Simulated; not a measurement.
# MnB2W2: one candidate of a structure search, part 2 of 2

Aim: relax a trial structure of MnB2W2 and see where it ends.

DFT PBE, scalar-relativistic, plane waves, PAW. Earlier steps stand in the parts before.

## 4. Relaxation on the finer mesh

The end of the coarse run is made exact in the group found at a tolerance of 0.06 Å and reduced to its primitive cell.

input.yaml reads:

```yaml
crystal:
  lattice:
    - [4.570809222, 0.0, 0.0]
    - [-2.285404611, 3.9584369021, 0.0]
    - [0.0, 0.0, 4.4012840317]
  atoms:
    - { symbol: Mn, position: [0.0, 0.0, 0.0], spin: 3.37 }
    - { symbol: B, position: [0.3333333333, 0.6666666667, 0.5] }
    - { symbol: B, position: [0.6666666667, 0.3333333333, 0.5] }
    - { symbol: W, position: [0.3333333333, 0.6666666667, 0.0] }
    - { symbol: W, position: [0.6666666667, 0.3333333333, 0.0] }
basis:
  ecutwfc: 420
kpoints:
  mp_grid: { grid: [12, 12, 8] }
hamiltonian:
  xc: pbe
scf:
  occupations: { method: gaussian, width: 0.1 }
output:
  forces: true
  stress: true
  eigenvalues: true
  populations: true
  write_density: true
  write_potential: true
  elf: true
  volumetric_format: npy
magnetization:
  spin_polarized: true
relax:
  adjacent_minimum: "off"
  f_tol: 0.01
  max_steps: 80
  cell: { stress_tol: 0.05 }
```

The run is started by

```console
$ dft run input.yaml --threads 1 --pin off --max-ram 2560MiB --backend cpu --events-out ev --progress --plain --runs-dir out
```

Log:

```text
Warning: RAYON_NUM_THREADS=1 ignored (pool sized by the plan → 1); use --threads N
Engine: dft, x86_64-unknown-linux-gnu
Pseudopotentials: kind: paw
Pseudopotential: Mn, paw, valence charge 15, recommended cutoff 420 eV (normal), Mn.paw
Pseudopotential: B, paw, valence charge 3, recommended cutoff 420 eV (normal), B.paw
Pseudopotential: W, paw, valence charge 14, recommended cutoff 420 eV (normal), W.paw
Functional definition: PBE
  parameter kappa = 0.804
  parameter beta = 0.06672455060314922
  exchange = pbe_x(kappa = kappa, mu = beta*pi^2/3)
  correlation = pbe_c(beta = beta)
Crystal: 5 atoms, lattice volume = 79.634 Å³
Basis set: ecut = 420 eV, 1557 PW (Γ), exchange–correlation on 64×64×60 points (8 copies of the dense FFT grid, shifted against one another)
Bands: 32, of which v1, the nominal top of the filled ones, is band 25 counted from 1 (24 counted from 0)
Symmetry: 24 space group operations
Space group: P6/mmm (ITA 191), of the structure as read, at distance tolerance 4.3e-5 Å
Magnetic group: BNS 191.233 (UNI 1463), of the structure as read, at distance tolerance 4.3e-5 Å
k-points: 95 of 1152
Non-local potential: Mn, projectors of the file, l = 0: 3, l = 1: 2, l = 2: 3, l = 3: 1
Non-local potential: B, projectors of the file, l = 0: 2, l = 1: 2, l = 2: 1
Non-local potential: W, projectors of the file, l = 0: 3, l = 1: 2, l = 2: 2, l = 3: 1
PAW form: soft (Blöchl's): semilocal exchange-correlation on the pseudo side does not see the compensation charge
PAW one-centre angular grid: Mn, 590 points (default); XC on 64 Gauss nodes
PAW one-centre angular grid: B, 110 points (default); XC on 64 Gauss nodes
PAW one-centre angular grid: W, 590 points (default); XC on 64 Gauss nodes
Initial density: superposition of atomic densities (chi_scale 0.1, normalization cell, long waves kept (reshape's long-wave potential 0.00 eV rms))
Starting moments: Σ|m| = 3.37 μB on 1 of 5 sites
Initial wavefunctions: pseudopotential atomic-orbital guess
Functional: x = pbe(κ = 0.804, μ = 0.2195149727645171), c = pbe(β = 0.06672455060314922)
SCF iter   1: F=—  HF=-24972.680167 eV  |F-HF|=—  |Δ(HF+E_count)|=         —  Δρ=4.18e-2 (↑4.18e-2 ↓3.72e-2)  dr2=4.31e0  dr2_m=2.81e-1  M=3.231 μB ∫|m|=3.593 μB  β_m=0.30  ethr=3.10e-3  ⟨swp⟩=5.6  Hψ=22432  notcnv=0
Mixer restart at iter 1: flushing history
preconditioner: auto → Kerker (q_TF=auto, 2.516 Å⁻¹)  [metal: Δε(μ)=0.004 eV  Ē_g=4.936 eV  σ=0.100 eV  W_gap=0.02  n_scr=20 (ndim 8)  ℏωp=20.8 eV  f_vac=0.000  D(μ)=4.17/eV (n_scr^D=28)]
spin=Collinear: Kerker preconditioning applied to the charge; magnetization (m = ρ↑ − ρ↓) channel mixes plain (no charge-response kernel on spin).
SCF iter   2: F=—  HF=-24972.949215 eV  |F-HF|=—  |Δ(HF+E_count)|=   2.69e-1  Δρ=2.62e-2 (↑2.52e-2 ↓2.62e-2)  dr2=1.90e0  dr2_m=1.23e-1  M=3.204 μB ∫|m|=3.589 μB  β_m=0.52  ethr=3.10e-3  ⟨swp⟩=2.3  Hψ=9806  notcnv=0  defer=325
SCF iter   3: F=—  HF=-24972.913099 eV  |F-HF|=—  |Δ(HF+E_count)|=   3.61e-2  Δρ=1.11e-2 (↑1.04e-2 ↓1.11e-2)  dr2=5.81e-1  dr2_m=1.09e-2  M=3.171 μB ∫|m|=3.630 μB  β_m=0.58  ethr=3.10e-3  ⟨swp⟩=2.1  Hψ=9118  notcnv=0  defer=328
SCF iter   4: F=—  HF=-24972.820635 eV  |F-HF|=—  |Δ(HF+E_count)|=   9.25e-2  Δρ=6.84e-3 (↑6.84e-3 ↓3.78e-3)  dr2=7.62e-2  dr2_m=5.82e-3  M=3.087 μB ∫|m|=3.660 μB  β_m=0.66  ethr=1.19e-3  ⟨swp⟩=2.6  Hψ=10413  notcnv=0  defer=279
SCF iter   5: F=—  HF=-24972.838269 eV  |F-HF|=—  |Δ(HF+E_count)|=         —  Δρ=3.11e-3 (↑3.11e-3 ↓2.27e-3)  dr2=2.85e-2  dr2_m=6.26e-4  M=3.068 μB ∫|m|=3.674 μB  β_m=0.66  ethr=1.56e-4  ⟨swp⟩=2.1  Hψ=8338  notcnv=0  defer=271
Mixer restart at iter 5: flushing history
SCF iter   6: F=—  HF=-24972.846413 eV  |F-HF|=—  |Δ(HF+E_count)|=   8.14e-3  Δρ=1.72e-3 (↑1.72e-3 ↓1.07e-3)  dr2=8.08e-3  dr2_m=4.43e-4  M=3.074 μB ∫|m|=3.693 μB  β_m=0.67  ethr=5.81e-5  ⟨swp⟩=2.0  Hψ=10279  notcnv=0  defer=273
SCF iter   7: F=—  HF=-24972.845691 eV  |F-HF|=—  |Δ(HF+E_count)|=   7.22e-4  Δρ=1.25e-3 (↑1.25e-3 ↓1.18e-3)  dr2=7.56e-3  dr2_m=4.46e-5  M=3.066 μB ∫|m|=3.694 μB  β_m=0.70  ethr=1.65e-5  ⟨swp⟩=2.0  Hψ=10794  notcnv=0  defer=272
SCF iter   8: F=—  HF=-24972.846255 eV  |F-HF|=—  |Δ(HF+E_count)|=   5.65e-4  Δρ=9.72e-4 (↑9.72e-4 ↓6.10e-4)  dr2=1.80e-3  dr2_m=3.63e-5  M=3.065 μB ∫|m|=3.711 μB  β_m=0.87  ethr=1.54e-5  ⟨swp⟩=2.0  Hψ=9502  notcnv=0  defer=271
SCF iter   9: F=—  HF=-24972.846913 eV  |F-HF|=—  |Δ(HF+E_count)|=   6.57e-4  Δρ=4.76e-4 (↑4.12e-4 ↓4.76e-4)  dr2=7.16e-4  dr2_m=2.30e-6  M=3.060 μB ∫|m|=3.708 μB  β_m=0.93  ethr=3.67e-6  ⟨swp⟩=1.8  Hψ=7526  notcnv=0  defer=269
SCF iter  10: F=—  HF=-24972.847020 eV  |F-HF|=—  |Δ(HF+E_count)|=   1.07e-4  Δρ=9.42e-5 (↑9.42e-5 ↓8.22e-5)  dr2=5.87e-5  dr2_m=3.66e-7  M=3.058 μB ∫|m|=3.706 μB  β_m=0.81  ethr=1.46e-6  ⟨swp⟩=2.0  Hψ=7873  notcnv=0  defer=269
SCF iter  11: F=—  HF=-24972.847029 eV  |F-HF|=—  |Δ(HF+E_count)|=   9.77e-6  Δρ=3.18e-5 (↑3.18e-5 ↓3.14e-5)  dr2=2.35e-6  dr2_m=4.01e-8  M=3.057 μB ∫|m|=3.706 μB  β_m=0.90  ethr=1.20e-7  ⟨swp⟩=2.0  Hψ=8185  notcnv=0  defer=269
SCF iter  12: F=—  HF=-24972.847031 eV  |F-HF|=—  |Δ(HF+E_count)|=   1.59e-6  Δρ=7.39e-6 (↑7.39e-6 ↓7.30e-6)  dr2=1.40e-7  dr2_m=5.45e-9  M=3.057 μB ∫|m|=3.706 μB  β_m=0.95  ethr=4.80e-9  ⟨swp⟩=2.0  Hψ=8442  notcnv=0  defer=269
SCF iter  13: F=—  HF=-24972.847031 eV  |F-HF|=—  |Δ(HF+E_count)|=   1.71e-7  Δρ=2.26e-6 (↑2.22e-6 ↓2.26e-6)  dr2=2.37e-8  dr2_m=3.34e-10  M=3.057 μB ∫|m|=3.706 μB  β_m=0.98  ethr=2.86e-10  ⟨swp⟩=2.0  Hψ=8492  notcnv=0  defer=269
SCF iter  14: F=-24972.847031 eV  HF=-24972.847031 eV  |F-HF|=2.94e-8  |Δ(HF+E_count)|=   1.31e-8  Δρ=2.94e-6 (↑2.81e-6 ↓2.94e-6)  dr2=3.15e-8  dr2_m=6.71e-11  M=3.057 μB ∫|m|=3.706 μB  ethr=4.85e-11  ⟨swp⟩=10.7  Hψ=37102  notcnv=0
SCF 1 converged in 14 iterations: F = -24972.847031 eV  dr2 = 3.15e-8
relax step   1: F+E_penalty+E_count = -24972.84703118 eV  Δ(F+E_penalty+E_count) = +0.000e0 eV  max|allowed force component| = 1.110e-16 eV/Å  Δτ_max = 0.0000 Å  P = +0.324 GPa  Ω = 79.634 Å³  (14 SCF iters, dr2 threshold 1.00e-7 eV, accepted)
[... 14 lines left out ...]
relax step   2: F+E_penalty+E_count = -24972.84727623 eV  Δ(F+E_penalty+E_count) = -2.451e-4 eV  max|allowed force component| = 1.480e-16 eV/Å  Δτ_max = 0.0000 Å  P = -0.100 GPa  Ω = 79.854 Å³  energy of the carried Pulay correction = -1.166e-4 eV  (6 SCF iters, dr2 threshold 5.00e-7 eV, accepted)
[... 12 lines left out ...]
relax step   3: F+E_penalty+E_count = -24972.84732963 eV  Δ(F+E_penalty+E_count) = -5.339e-5 eV  max|allowed force component| = 1.480e-16 eV/Å  Δτ_max = 0.0000 Å  P = +0.007 GPa  Ω = 79.795 Å³  energy of the carried Pulay correction = -8.647e-5 eV  (7 SCF iters, dr2 threshold 9.31e-8 eV, accepted)
[... 13 lines left out ...]
relax step   4: F+E_penalty+E_count = -24972.84740828 eV  Δ(F+E_penalty+E_count) = -7.865e-5 eV  max|allowed force component| = 7.401e-17 eV/Å  Δτ_max = 0.0000 Å  P = +0.008 GPa  Ω = 79.795 Å³  stress off target by 1.36e-2 GPa  SCF on the basis re-selected at this cell (its energy is not comparable with the rows above)  (8 SCF iters)
basis re-selected at this cell: Δ(F+E_penalty+E_count) = -7.865e-5 eV, ΔP = +0.001 GPa vs the last step (what re-selecting the basis moved, of the pressure what is left beyond the Pulay correction that the steps carried, after the strain that the cell walked since its last selection, with what the two solves' SCF thresholds leave and, on support functions, any second-order correction that the steps lacked; it is no measure of the basis error at this ecutwfc). This SCF's stress stands 1.36e-2 GPa from its target on what of the cell is left free (relax.cell.stress_tol is 5.00e-2 GPa) and its largest allowed force component is 7.40e-17 eV/Å (relax.f_tol is 1.00e-2 eV/Å): within both
SCF converged after 8 iterations
Magnetization: 3.0645 μB (26.0323 up, 22.9677 down)
Absolute magnetization: 3.7079 μB (∫|ρ↑−ρ↓|, with the PAW one-centre terms)
Spin contamination: 0.3596 ħ² per cell (⟨S²⟩ above its minimum at these occupations)
Per-site moments (μB) at R_I (Å): [(3.0783018780235816, 1.0886799830617453), (0.028182089919570833, 0.909422369727611), (0.028182089919570892, 0.909422369727611), (-0.08244055448213923, 0.909422369727611), (-0.08244055448213937, 0.909422369727611)]
Free energy (F): -24972.847408 eV
Harris-Foulkes:  -24972.847408 eV  (|F-HF|=1.46e-11)
Internal energy: -24972.826867 eV  (E = F + TS)
E sigma→0 (E₀):  -24972.837138 eV
Entropy (-TS):   -0.020541 eV (-4.108 meV/atom)
Fermi energy:    12.264174 eV
--- Per-component energies (eV) ---
  E_band       = -667.268730
  E_kinetic    = 1278.394607
  E_local      = -5001.669261  (includes V_loc(G=0)·N_el)
  E_nonlocal   = 277.432908
  E_hartree    = 2011.220306
  E_xc         = -702.808545
  E_vxc        = -687.446484  (∫ρ·V_xc dr)
  E_paw        = -18584.023392  (= ΣΔE_a)
  E_vpaw       = -556.420978  (= ΣTr[D̂ρ^β])
  E_aug_tail   = -0.000134  (compensation charges beyond the density's cutoff)
  E_ewald      = -4251.373356
  E_smearing   = -0.020541  (= −TS)
  E_closure    = -0.000000  (closes the sum)
  Σ components = -24972.847408   (vs F -24972.847408, Δ=0.00e0)
--- Forces (eV/Å), atoms counted from 1 ---
  atom   1  Mn     0.00000000    -0.00000000     0.00000000
  atom   2  B      0.00000000     0.00000000     0.00000000
  atom   3  B      0.00000000    -0.00000000     0.00000000
  atom   4  W     -0.00000000     0.00000000     0.00000000
  atom   5  W      0.00000000    -0.00000000     0.00000000
  max |Σ_I F_I| component: 3.70e-17 eV/Å
--- Stress (GPa, compression-positive) ---
        0.013640      -0.000000       0.000000
        0.000000       0.013640       0.000000
        0.000000       0.000000      -0.003763
  P = ⅓ Tr σ = 0.0078 GPa (0.078 kbar)
--- Band table (eV; the first three rows and the last of 190) ---
  k-point 0 ↑: bands = ["-68.4211", "-61.2081", "-61.0686", "-37.4842", "-37.0148", "-37.0148", "-25.8178", "-25.8178", "-25.6225", "-25.4146", "-25.0023", "-25.0023", "2.8599", "6.8609", "7.6709", "9.9206", "9.9206", "9.9252", "9.9252", "10.5405", "10.5697", "10.5697", "10.9298", "11.0542", "11.0542", "11.2671", "11.2671", "13.1777", "13.1777", "14.5464", "14.5464", "14.7464"]
[... 3 lines left out ...]
--- Relaxed structure (3 steps of the walk, 3 accepted, 1 SCFs on fresh bases) ---
  F+E_penalty+E_count = -24972.84740828 eV   max|allowed force component| = 7.401e-17 eV/Å   (the final SCF, on the basis selected at the relaxed cell)
  cell:  # Å, volume = 79.7951 Å³
    - [4.571270409324043, 3.410229374576595e-35, 0.0]
    - [-2.2856352046620216, 3.95883630204271, 0.0]
    - [0.0, 0.0, 4.409320580497508]
  atoms:
    - { symbol: Mn, position: [-5.235948647390416e-35, -5.696548997297193e-35, 0.0] }
    - { symbol: B, position: [0.3333333333333333, 0.6666666666666666, 0.5] }
    - { symbol: B, position: [0.6666666666666666, 0.3333333333333333, 0.5] }
    - { symbol: W, position: [0.3333333333333333, 0.6666666666666666, 0.0] }
    - { symbol: W, position: [0.6666666666666666, 0.3333333333333333, 0.0] }
--- Löwdin populations: 5 sites ---
  site symbol       q [e]    m [muB]
     0     Mn     14.3394     3.3137
     1      B      3.4516     0.0427
     2      B      3.4516     0.0427
     3      W     13.7507    -0.1689
     4      W     13.7507    -0.1689
  spilling = 0.005221 (of n_electrons = 49.000000)
```

It took 66 s on 1 thread of Intel Xeon 6975P-C (Granite Rapids), shared host; peak memory 0.7 GiB.

Relaxation path:

| step | energy from step 1 (eV/cell) | largest force component (eV/Å) | pressure (GPa) | volume (Å³) |
| --- | --- | --- | --- | --- |
| 1 | 0.0000 | 0.0000 | 0.32 | 79.63 |
| 2 | -0.0002 | 0.0000 | -0.10 | 79.85 |
| 3 | -0.0003 | 0.0000 | 0.01 | 79.80 |
| 4 | -0.0004 | 0.0000 | 0.01 | 79.80 |

Step 1 is the start. Step 4 repeats the geometry before it on a plane-wave basis chosen anew for that cell, so its energy need not be comparable with the rows above.

|  | before | after | change |
| --- | --- | --- | --- |
| a (Å) | 4.571 | 4.571 | 0.0 % |
| b (Å) | 4.571 | 4.571 | 0.0 % |
| c (Å) | 4.401 | 4.409 | +0.2 % |
| volume (Å³/atom) | 15.93 | 15.96 | +0.2 % |
| shortest distance (Å) | 2.201 | 2.205 | +0.2 % |
| space group (0.01 Å) | P6/mmm | P6/mmm | same |

The run keeps the 24 symmetry operations of the start, so it could not have lowered the symmetry.

By site:

```
atom  moment in the atom's sphere (μB)  Löwdin electrons
 Mn1                              3.08             14.34
  B2                              0.03              3.45
  B3                              0.03              3.45
  W4                             -0.08             13.75
  W5                             -0.08             13.75
```

The Löwdin counts miss 0.26 of the 49 electrons, which the atomic orbitals do not span, so they are no charges.

Density in a lattice plane of the grid's cell (edges 4.57 and 4.57 Å, at 0.000 of the third edge), which holds Mn and W.

Ten even steps from ' ' (0.36 e/Å³) to '@' (28.45 e/Å³):
```
##==::                                    ::++##
--..                                      ::--==
                                          ......
                ........                        
            ............                        
          ..............                        
          ..............                        
          ............                          
          ..........                            
                                                
                              ..........        
                            ............        
                          ..............        
                          ..............        
                          ............          
                          ........              
  ......                                        
--==--::                                      ..
####++::                                    ::==
@@%%==..                                  ..==%%
```
Columns run along the first of these edges and rows up along the second, over one cell in 24 and 20 even steps from the bottom left corner. Atoms in the plane (fractional): Mn at (1.00, 1.00), W at (0.33, 0.67), W at (0.67, 0.33).

ELF in the same plane.

Ten even steps from ' ' (0.03) to '@' (0.91):
```
@@%%**--::::======------------======::::==**%%@@
##++--::::----------====--------==--::::==**##%%
==::::::------==++******++==--------::::--==++++
::::--------++**##########++--------::..::::::::
--====----++####++==++####++----====--::::::::::
++++----++##**--  ..==####==--==++++==--------==
++==--==**##==    ::**##++----==++====------==++
==----++####++----**##**==--======------------==
------++############++==----------==++++==------
------==**######**==----------==**######**==----
--------==++++==----------==++############++----
====------------======--==**##**----++####++----
++++==------====++==----++##**::    ==##**==--==
++==--------==++++==--==####==..  --**##++----++
--::::::::::--====----++####++==++####++----====
::::::::::..::--------++##########**++--------::
==++++==--::::--------==++******++==------::::::
##%%##**==::::--==--------====----------::::--++
@@@@%%**==::::======------------======::::--**%%
@@@@%%++--::--==++====------====++==--::--++%%@@
```
Columns run along the first of these edges and rows up along the second, over one cell in 24 and 20 even steps from the bottom left corner. Atoms in the plane (fractional): Mn at (1.00, 1.00), W at (0.33, 0.67), W at (0.67, 0.33).

Both are smooth fields of the valence electrons: close to the nuclei they are not physical.

Spin density (up less down) in a lattice plane of the grid's cell (edges 4.57 and 4.57 Å, at 0.000 of the third edge), which holds Mn and W.

Values in e/Å³, 12 rows by 12 columns:
```
 2.23  0.48  0.07  0.00 -0.02 -0.03 -0.03 -0.02  0.00  0.07  0.47  2.12
 0.27  0.07  0.01 -0.02 -0.03 -0.03 -0.03 -0.02  0.01  0.07  0.25  0.47
 0.03  0.00 -0.02 -0.04 -0.03 -0.03 -0.04 -0.02  0.00  0.03  0.07  0.07
-0.01 -0.02 -0.03 -0.03 -0.02 -0.03 -0.03 -0.02 -0.01  0.00  0.01  0.00
-0.02 -0.03 -0.03 -0.03 -0.03 -0.03 -0.03 -0.02 -0.02 -0.02 -0.02 -0.02
-0.02 -0.03 -0.03 -0.04 -0.03 -0.03 -0.03 -0.03 -0.03 -0.04 -0.03 -0.03
-0.02 -0.02 -0.02 -0.02 -0.02 -0.02 -0.03 -0.03 -0.03 -0.03 -0.03 -0.03
-0.01  0.00  0.01  0.00 -0.01 -0.02 -0.03 -0.03 -0.02 -0.03 -0.03 -0.02
 0.03  0.07  0.07  0.03  0.00 -0.02 -0.04 -0.03 -0.03 -0.04 -0.02  0.00
 0.27  0.47  0.25  0.07  0.01 -0.02 -0.03 -0.03 -0.03 -0.02  0.01  0.07
 2.23  2.12  0.47  0.07  0.00 -0.02 -0.03 -0.03 -0.02  0.00  0.07  0.48
 6.39  2.23  0.27  0.03 -0.01 -0.02 -0.02 -0.02 -0.01  0.03  0.27  2.23
```
Columns run along the first of these edges and rows up along the second, over one cell in 12 and 12 even steps from the bottom left corner. Atoms in the plane (fractional): Mn at (1.00, 1.00), W at (0.33, 0.67), W at (0.67, 0.33).

Maxima of ELF outside the ion cores: 0.89 in the shell around B, 0.7 Å from B; 0.51 between the atoms, 1.4 Å from Mn.

## 5. Summary of results

The summary covers parts 1 to 2. Changes of volume or cell count from the first structure of part 1.

| quantity | value |
| --- | --- |
| symmetry at the end (tolerance 0.05 Å) | space group P6/mmm (No. 191) |
| conventional cell | a = 4.571 Å, b = 4.571 Å, c = 4.409 Å, α = 90.00°, β = 90.00°, γ = 120.00° |
| volume | 15.96 Å³/atom |
| energy over the elements | +1.50 eV/atom |
| gap on the mesh | none (metal) |
| total moment | 3.06 μB/cell |

What this shows: The space group P6/mmm (No. 191) is kept, and the volume per atom grows by 18.2 % from the first guess. With a positive formation energy it can't be a ground state. No finished test with a distortion of lower symmetry is shown, so the end may be a saddle point. Spin-orbit coupling is left out for W. Other magnetic orders were not searched.
